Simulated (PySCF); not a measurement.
# CO3Pb (Pb(CO3)): the cost of one run

Method: PBE0, Pb def2-SVP with ECP60, O def2-SVP, C def2-SVP; scalar-relativistic core potentials, no spin–orbit coupling; program: PySCF 2.14.0.

1 further run of the same task is left out (for a known fault of the program).

## 1. Where the work starts

5 atoms, charge 0, spin multiplicity 1.

Bond lengths: Pb1–O2 2.430 Å, Pb1–O3 2.430 Å, O2–C4 1.293 Å, O3–C4 1.293 Å, C4–O5 1.250 Å. Angles: O2–Pb1–O3 53.8°, Pb1–O2–C4 94.8°, Pb1–O3–C4 94.8°, O2–C4–O3 116.6°, O2–C4–O5 121.7°, O3–C4–O5 121.7°.

Geometry (Å):

```xyz
5

Pb    0.0000    0.0000    0.0000
O     1.1000    0.0000    2.1668
O    -1.1000    0.0000    2.1668
C     0.0000    0.0000    2.8468
O     0.0000    0.0000    4.0968
```

Formal oxidation states: Pb +2.

## 2. SCF at the start, singlet

run.py (the lines that set the calculation)

```python
mol = gto.M(atom='''
Pb     0.00000     0.00000     0.00000
O      1.10000     0.00000     2.16680
O     -1.10000     0.00000     2.16680
C      0.00000     0.00000     2.84680
O      0.00000     0.00000     4.09680''',
    basis={'Pb': 'def2-SVP', 'O': 'def2-SVP', 'C': 'def2-SVP'},
    ecp={'Pb': 'def2-SVP'},
    charge=0, spin=0)
mf = dft.RKS(mol, xc='PBE0')
mf.grids.atom_grid = (50, 194)
mf = mf.density_fit()  # fitting sets: Pb def2-universal-JKFIT, O def2-universal-JKFIT, C def2-universal-JKFIT
mf.conv_tol = 1e-08; mf.max_cycle = 55
mf.kernel(dm0)  # dm0: free metal ions and neutral atoms
```

The run is started by

```console
$ OMP_NUM_THREADS=2 python run.py
```

Q: Estimate wall time and peak memory on 2 threads of Arm Neoverse V2, shared host.

About 1.5 s, with a peak of 0.35 GiB.
